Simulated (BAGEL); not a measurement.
# C2H5SSi (SMILES CC([SiH2])=S): UHF/3-21G (density fitting with qzvpp-jkfit)

Aim: the vertical ionisation energy of C2H5SSi at UHF/3-21G (density fitting with qzvpp-jkfit), from 2 runs. 

The results are computed with BAGEL 1.2.2.

4 further runs of the same task are left out: 4 that didn't finish. Runs told in other sessions of the task aren't counted.

### 1 The structure to begin with

The species is C2H5SSi (9 atoms), meant as a doublet with charge 0. SMILES: `CC([SiH2])=S`. Geometry: relaxed at GFN2-xTB.

Bond lengths: C1–C2 1.499 Å, C2–Si3 1.810 Å, C2–S4 1.686 Å, C1–H5 1.091 Å, C1–H6 1.090 Å, C1–H7 1.089 Å, Si3–H8 1.447 Å, Si3–H9 1.457 Å. Some angles: C1–C2–Si3 124.0°, C1–C2–S4 119.5°, Si3–C2–S4 116.4°, C2–C1–H5 109.9°, C2–C1–H6 109.9°, C2–C1–H7 111.8°, C2–Si3–H8 119.9°, C2–Si3–H9 121.8°, H5–C1–H6 107.1°, H5–C1–H7 108.9°.

### 2 The energy at UHF/3-21G (density fitting with qzvpp-jkfit)

The input, calc.json:

```json
{ "bagel" : [

{
  "title" : "molecule",
  "basis" : "3-21g",
  "df_basis" : "qzvpp-jkfit",
  "angstrom" : true,
  "geometry" : [
    { "atom" : "C", "xyz" : [    0.004330,    1.210560,   -0.513680 ] },
    { "atom" : "C", "xyz" : [   -0.392140,   -0.218610,   -0.298840 ] },
    { "atom" : "Si", "xyz" : [    0.368050,   -1.306340,    0.931750 ] },
    { "atom" : "S", "xyz" : [   -1.615490,   -0.892790,   -1.243720 ] },
    { "atom" : "H", "xyz" : [    0.390390,    1.340510,   -1.525350 ] },
    { "atom" : "H", "xyz" : [   -0.868850,    1.855960,   -0.418990 ] },
    { "atom" : "H", "xyz" : [    0.763420,    1.530540,    0.198030 ] },
    { "atom" : "H", "xyz" : [   -0.076970,   -2.678200,    1.053800 ] },
    { "atom" : "H", "xyz" : [    1.427260,   -0.841640,    1.817000 ] }
  ]
},
{
  "title" : "uhf",
  "nopen" : 1
},
{
  "title" : "print",
  "file" : "orbitals.molden",
  "orbitals" : true
}

]}
```

Started as:

```console
$ BAGEL_NUM_THREADS=1 BAGEL calc.json > calc.out
```

Log:

```text
* using 1 threads per process

  ===============================================================
  ===============================================================

  *** Geometry ***

  { "atom" : "C", "xyz" : [      0.008183,      2.287627,     -0.970715 ] },
  { "atom" : "C", "xyz" : [     -0.741037,     -0.413113,     -0.564726 ] },
  { "atom" : "Si", "xyz" : [      0.695514,     -2.468625,      1.760752 ] },
  { "atom" : "S", "xyz" : [     -3.052834,     -1.687129,     -2.350290 ] },
  { "atom" : "H", "xyz" : [      0.737730,      2.533197,     -2.882494 ] },
  { "atom" : "H", "xyz" : [     -1.641889,      3.507256,     -0.791776 ] },
  { "atom" : "H", "xyz" : [      1.442655,      2.892301,      0.374222 ] },
  { "atom" : "H", "xyz" : [     -0.145452,     -5.061065,      1.991393 ] },
  { "atom" : "H", "xyz" : [      2.697131,     -1.590469,      3.433632 ] },

  Number of auxiliary basis functions:      496

  Since a DF basis is specified, we compute 2- and 3-index integrals:
    o Being stored without compression. Storage requirement is 0.012 GB

  Number of basis functions:       54
  Number of electrons      :       47

    * METHOD: MOLECULE                             0.19

  *** Open-shell HF ***

  === Nuclear Repulsion ===
   189.1970795440

      * DIIS with orbital gradients will be used.

  === UHF iteration (3-21g) ===
      0       -761.00199237          0.02728036           0.08
      1       -761.08596263          0.00979861           0.08
      2       -761.10233773          0.00442763           0.07
      3       -761.10783093          0.00162455           0.08
      4       -761.11159029          0.00120396           0.08
      5       -761.11405309          0.00090484           0.08
      6       -761.11933177          0.00064024           0.08
      7       -761.12024249          0.00045393           0.08
      8       -761.12127649          0.00027449           0.08
      9       -761.12131211          0.00005402           0.08
     10       -761.12131595          0.00001400           0.08
     11       -761.12131639          0.00000483           0.08
     12       -761.12131643          0.00000178           0.08
     13       -761.12131646          0.00000070           0.08
     14       -761.12131647          0.00000052           0.08
     15       -761.12131647          0.00000041           0.08
     16       -761.12131647          0.00000030           0.08
     17       -761.12131647          0.00000024           0.08
     18       -761.12131647          0.00000018           0.08
     19       -761.12131647          0.00000012           0.08
     20       -761.12131647          0.00000008           0.08
     21       -761.12131647          0.00000005           0.08
     22       -761.12131647          0.00000003           0.08
     23       -761.12131647          0.00000002           0.08
     24       -761.12131647          0.00000001           0.08
     25       -761.12131647          0.00000001           0.07
    * SCF iteration converged.

    * S^2 (UHF) is 1.0495

    * Permanent dipole moment:
           (   -0.648032,    -0.372046,    -0.488069) a.u.

    * METHOD: UHF                                  2.12

    * METHOD: PRINT                                0.01

  ===============================================================
```

It took 2.5 s on 1 thread of Arm Neoverse V1, shared host; peak memory 0.089 GiB.

### 3 The singlet cation

The input, input.json:

```json
{ "bagel": [

{
  "title": "molecule",
  "basis": "3-21g",
  "df_basis": "qzvpp-jkfit",
  "angstrom": true,
  "geometry": [
    { "atom": "C", "xyz": [    0.004330,    1.210560,   -0.513680 ] },
    { "atom": "C", "xyz": [   -0.392140,   -0.218610,   -0.298840 ] },
    { "atom": "Si", "xyz": [    0.368050,   -1.306340,    0.931750 ] },
    { "atom": "S", "xyz": [   -1.615490,   -0.892790,   -1.243720 ] },
    { "atom": "H", "xyz": [    0.390390,    1.340510,   -1.525350 ] },
    { "atom": "H", "xyz": [   -0.868850,    1.855960,   -0.418990 ] },
    { "atom": "H", "xyz": [    0.763420,    1.530540,    0.198030 ] },
    { "atom": "H", "xyz": [   -0.076970,   -2.678200,    1.053800 ] },
    { "atom": "H", "xyz": [    1.427260,   -0.841640,    1.817000 ] }
  ]
},
{
  "title": "hf",
  "charge": 1
},
{
  "title": "print",
  "file": "orbitals.molden",
  "orbitals": true
}

]}
```

Started as:

```console
$ BAGEL_NUM_THREADS=1 BAGEL input.json > input.out
```

Log:

```text
* using 1 threads per process

  ===============================================================
  ===============================================================

  *** Geometry ***

  { "atom" : "C", "xyz" : [      0.008183,      2.287627,     -0.970715 ] },
  { "atom" : "C", "xyz" : [     -0.741037,     -0.413113,     -0.564726 ] },
  { "atom" : "Si", "xyz" : [      0.695514,     -2.468625,      1.760752 ] },
  { "atom" : "S", "xyz" : [     -3.052834,     -1.687129,     -2.350290 ] },
  { "atom" : "H", "xyz" : [      0.737730,      2.533197,     -2.882494 ] },
  { "atom" : "H", "xyz" : [     -1.641889,      3.507256,     -0.791776 ] },
  { "atom" : "H", "xyz" : [      1.442655,      2.892301,      0.374222 ] },
  { "atom" : "H", "xyz" : [     -0.145452,     -5.061065,      1.991393 ] },
  { "atom" : "H", "xyz" : [      2.697131,     -1.590469,      3.433632 ] },

  Number of auxiliary basis functions:      496

  Since a DF basis is specified, we compute 2- and 3-index integrals:
    o Being stored without compression. Storage requirement is 0.012 GB

  Number of basis functions:       54
  Number of electrons      :       47

    * METHOD: MOLECULE                             0.19

  *** RHF ***

  === Nuclear Repulsion ===
   189.1970795440

      * DIIS with orbital gradients will be used.

  === RHF iteration (3-21g) ===
      0       -760.72467512          0.01579446           0.04
      1       -760.80770991          0.01023950           0.04
      2       -760.83760630          0.00236517           0.04
      3       -760.84022070          0.00073137           0.04
      4       -760.84053809          0.00024719           0.04
      5       -760.84062355          0.00011764           0.04
      6       -760.84064537          0.00004001           0.04
      7       -760.84064753          0.00001266           0.04
      8       -760.84064764          0.00000400           0.04
      9       -760.84064765          0.00000158           0.04
     10       -760.84064765          0.00000044           0.04
     11       -760.84064765          0.00000023           0.04
     12       -760.84064765          0.00000016           0.04
     13       -760.84064765          0.00000012           0.04
     14       -760.84064765          0.00000007           0.04
     15       -760.84064765          0.00000003           0.04
     16       -760.84064765          0.00000001           0.04
    * SCF iteration converged.

    * Permanent dipole moment:
           (   -1.303752,     0.534202,    -1.533182) a.u.

    * METHOD: HF                                   0.80

    * METHOD: PRINT                                0.01

  ===============================================================
```

Run time: 1.1 s. Hardware: 1 thread of Arm Neoverse V1, shared host; peak memory 0.089 GiB.

### 4 What came out

Level: UHF/3-21G (density fitting with qzvpp-jkfit).

```
                                          quantity          value
                     doublet C2H5SSi: total energy  -761.12132 Eh
                    doublet C2H5SSi: dipole moment         2.27 D
                             doublet C2H5SSi: ⟨S²⟩          1.050
                      singlet cation: total energy  -760.84065 Eh
                       singlet cation: HOMO energy      -14.98 eV
                       singlet cation: LUMO energy       -6.72 eV
                     singlet cation: HOMO–LUMO gap        8.26 eV
vertical ionisation energy (to the singlet cation)       7.637 eV
```

In words: The vertical ionisation energy comes to 7.64 eV (737 kJ/mol). Only the singlet of the ionised species was computed; a triplet could lie lower. ⟨S²⟩ (doublet C2H5SSi) is 1.05 where a pure doublet has 0.75: the reference is spin-contaminated.
